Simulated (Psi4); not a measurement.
# CH7BGe (SMILES C[BH][GeH3]): levels of theory compared

Wanted: a comparison of 3 runs (HF/STO-3G, HF/3-21G, wB97X-V/def2-SVP) of CH7BGe. 

Program for the calculation: Psi4 1.11.

## 1. The molecule

CH7BGe: 10 atoms, total charge 0, spin state singlet. As SMILES, `C[BH][GeH3]`. The C1–H4 distance was set to 1.639 Å, away from the relaxed value. At this shape a bond of the SMILES string is far longer than usual.

Bond lengths: C1–B2 1.548 Å, B2–Ge3 2.066 Å, C1–H5 1.106 Å, C1–H6 1.091 Å, B2–H7 1.200 Å, Ge3–H8 1.544 Å, Ge3–H9 1.542 Å, Ge3–H10 1.542 Å. Some angles: C1–B2–Ge3 123.5°, C1–B2–H7 119.3°, Ge3–B2–H7 117.1°, B2–C1–H5 102.9°, B2–C1–H6 116.2°, B2–Ge3–H8 109.4°, B2–Ge3–H9 113.8°, B2–Ge3–H10 112.1°, H5–C1–H6 106.0°, H8–Ge3–H9 107.1°. A long bond or contact: C1–H4 1.639 Å.

## 2. The energy at HF/STO-3G (run 1)

job.in reads:

```
memory 1.6 GB

molecule {
  C     -0.830671     0.897747    -0.191072
  B      0.366729    -0.073253    -0.331072
  Ge     1.491929    -0.734853     1.270228
  H     -1.972600     0.748500    -1.357000
  H     -0.366671     1.887047    -0.360972
  H     -1.296471     0.948447     0.794428
  H      0.706629    -0.431953    -1.424372
  H      1.299029    -2.257653     1.436928
  H      1.109829    -0.079153     2.612628
  H      3.001129    -0.508553     1.050728
  units angstrom
  symmetry c1
  no_reorient
  no_com
}

set basis STO-3G
set puream true
set e_convergence 1e-09
set d_convergence 1e-08
set scf_type pk

energy_value, wavefunction = energy('hf', return_wfn=True)
print_variables()
```

Run with:

```sh
$ psi4 -n 1 job.in job.out
```

job.out:

```text
[...]
  Running in c1 symmetry.
[...]
  Nuclear repulsion =  158.716767587452040
[...]
  Multiplicity = 1
[...]
  Nalpha       = 25
  Nbeta        = 25
[...]
    Number of basis functions: 35
[...]
   @RHF iter   1: -2117.08714751572552   -4.87421e+00   1.88998e-02 ADIIS/DIIS
[...]
   @RHF iter  11: -2117.47816796802772   -4.54747e-13   3.14855e-09 DIIS
[...]
  @RHF Final Energy: -2117.47816796802772
   => Energetics <=
    Nuclear Repulsion Energy =            158.7167675874520398
    One-Electron Energy =               -3285.6371200421890535
    Two-Electron Energy =                1009.4421844867091522
    Total Energy =                      -2117.4781679680277193
[...]
 Multipole Moments:
 ------------------------------------------------------------------------------------
     Multipole            Electronic (a.u.)      Nuclear  (a.u.)        Total (a.u.)
 ------------------------------------------------------------------------------------
 L = 1.  Multiply by 2.5417464519 to convert [e a0] to [Debye]
 Dipole X            :        -89.0159488           88.9536058           -0.0623430
 Dipole Y            :         34.5518570          -34.3710890            0.1807680
 Dipole Z            :        -76.7454959           76.7188594           -0.0266365
 Magnitude           :                                                    0.1930628
[...]
```

It took 2.7 s on 1 thread of Intel Xeon 6975P-C (Granite Rapids), shared host; peak memory 0.2 GiB.

## 3. Energy and forces at HF/3-21G (run 2)

calc.dat reads:

```
memory 1600 mb

molecule {
  0 1
  C
  B 1 1.547969
  Ge 2 2.065902 1 123.51027
  H 1 1.6388 2 114.6788 3 -152.38016
  H 1 1.105837 2 102.86809 3 93.81623
  H 1 1.091215 5 106.03936 2 122.43723
  H 2 1.199793 1 119.2807 6 161.43331
  H 3 1.543995 2 109.35929 7 -68.15877
  H 3 1.54207 8 107.12317 2 123.77254
  H 3 1.541777 9 107.70227 8 -114.11407
  symmetry c1
}

set basis 3-21G
set puream true
set e_convergence 1e-09
set d_convergence 1e-08
set scf_type pk

gradient("scf")
```

Run with:

```sh
$ psi4 -i calc.dat -o calc.out -n 1
```

calc.out:

```text
[...]
  Running in c1 symmetry.
[...]
  Nuclear repulsion =  158.716767262334713
[...]
  Multiplicity = 1
[...]
  Nalpha       = 25
  Nbeta        = 25
[...]
    Number of basis functions: 54
[...]
   @RHF iter   1: -2130.91882168736902   -4.33187e+00   1.59035e-02 ADIIS/DIIS
[...]
   @RHF iter  11: -2131.47846815701769   -1.31877e-11   8.50713e-09 DIIS
[...]
  @RHF Final Energy: -2131.47846815701769
   => Energetics <=
    Nuclear Repulsion Energy =            158.7167672623347130
    One-Electron Energy =               -3287.8912244068460495
    Two-Electron Energy =                 997.6959889874940473
    Total Energy =                      -2131.4784681570172324
[...]
  -Total Gradient:
     Atom            X                  Y                   Z
    ------   -----------------  -----------------  -----------------
       1       -0.022220851798    -0.055350999982     0.038588603441
       2       -0.007242439949    -0.017025896106    -0.004452425309
       3       -0.001387830324     0.006875881008    -0.006443748864
       4        0.042711393032     0.083466114203    -0.041727475071
       5       -0.008026177749    -0.008114048046     0.006991100039
       6       -0.005333872600    -0.013003744618     0.002756050226
       7        0.000588235825     0.005022909455     0.001198689628
       8       -0.001139898167    -0.000792105992     0.000513974289
       9        0.000597970260    -0.000179579262     0.001826011772
      10        0.001453471470    -0.000898530583     0.000749219826
[...]
```

Run time: 2.9 s. Hardware: 1 thread of Intel Xeon 6975P-C (Granite Rapids), shared host; peak memory 0.21 GiB.

## 4. A single-point energy at wB97X-V/def2-SVP (run 3)

input.inp reads:

```
memory 1600 mb

molecule system {
  C     -0.830671     0.897747    -0.191072
  B      0.366729    -0.073253    -0.331072
  Ge     1.491929    -0.734853     1.270228
  H     -1.972600     0.748500    -1.357000
  H     -0.366671     1.887047    -0.360972
  H     -1.296471     0.948447     0.794428
  H      0.706629    -0.431953    -1.424372
  H      1.299029    -2.257653     1.436928
  H      1.109829    -0.079153     2.612628
  H      3.001129    -0.508553     1.050728
  units angstrom
  symmetry c1
  no_reorient
  no_com
}

set {
  basis                def2-SVP
  puream               true
  e_convergence        1e-09
  d_convergence        1e-08
  scf_type             pk
  dft_radial_points    99
  dft_spherical_points 590
}

e, wfn = energy("wb97x-v", return_wfn=True)
print_variables()
```

Run with:

```sh
$ psi4 -n 1 input.inp input.out
```

input.out:

```text
[...]
  Running in c1 symmetry.
[...]
  Nuclear repulsion =  158.716767587452040
[...]
  Multiplicity = 1
[...]
  Nalpha       = 25
  Nbeta        = 25
[...]
    Number of basis functions: 95
[...]
   @RKS iter   1: -2142.04433518312271   -2.52493e+00   2.52588e-02 DIIS/ADIIS
[...]
   @RKS iter  13: -2143.54611431082367   -5.45697e-12   1.98903e-09 DIIS
[...]
  @RKS Final Energy: -2143.54611431082367
   => Energetics <=
    Nuclear Repulsion Energy =            158.7167675874520398
    One-Electron Energy =               -3298.5827213948950885
    Two-Electron Energy =                1065.5982634824881643
    DFT Exchange-Correlation Energy =     -69.4827598188930153
    Empirical Dispersion Energy =           0.0000000000000000
    VV10 Nonlocal Energy =                  0.2043358330241234
    Total Energy =                      -2143.5461143108236683
[...]
 Multipole Moments:
 ------------------------------------------------------------------------------------
     Multipole            Electronic (a.u.)      Nuclear  (a.u.)        Total (a.u.)
 ------------------------------------------------------------------------------------
 L = 1.  Multiply by 2.5417464519 to convert [e a0] to [Debye]
 Dipole X            :        -89.1188232           88.9536058           -0.1652174
 Dipole Y            :         34.6642434          -34.3710890            0.2931544
 Dipole Z            :        -76.8269229           76.7188594           -0.1080635
 Magnitude           :                                                    0.3534318
[...]
```

Wall time 3.1 min (1 thread of Intel Xeon 6975P-C (Granite Rapids), shared host); peak memory 0.88 GiB.

## 5. The series

```csv
run,level,task,integration grid,energy (Eh),dipole moment (D),HOMO energy (eV),LUMO energy (eV),wall time
1,HF/STO-3G,energy,–,-2117.478168,0.49,-8.49,6.15,2.7 s
2,HF/3-21G,gradient,–,-2131.478468,0.79,-10.24,1.75,2.9 s
3,wB97X-V/def2-SVP,energy,99 radial × 590 angular,-2143.546114,0.90,-10.00,0.26,3.1 min
```

## 6. Summary of results

| quantity | value |
| --- | --- |
| run 3: total energy | -2143.54611 Eh |
| run 3: dipole moment | 0.90 D |
| run 3: HOMO energy | -10.00 eV |
| run 3: LUMO energy | 0.26 eV |
| run 3: HOMO–LUMO gap | 10.26 eV |

**Reading.** The dipole moment (its size) runs from 0.49 D (HF/STO-3G) to 0.90 D (wB97X-V/def2-SVP). The two ends differ in method and basis. The HOMO–LUMO gap runs from 10.26 eV (wB97X-V/def2-SVP) to 14.65 eV (HF/STO-3G). In run 1 the basis is minimal, so the values are rough. All runs together took 3.2 min, the longest 3.1 min.
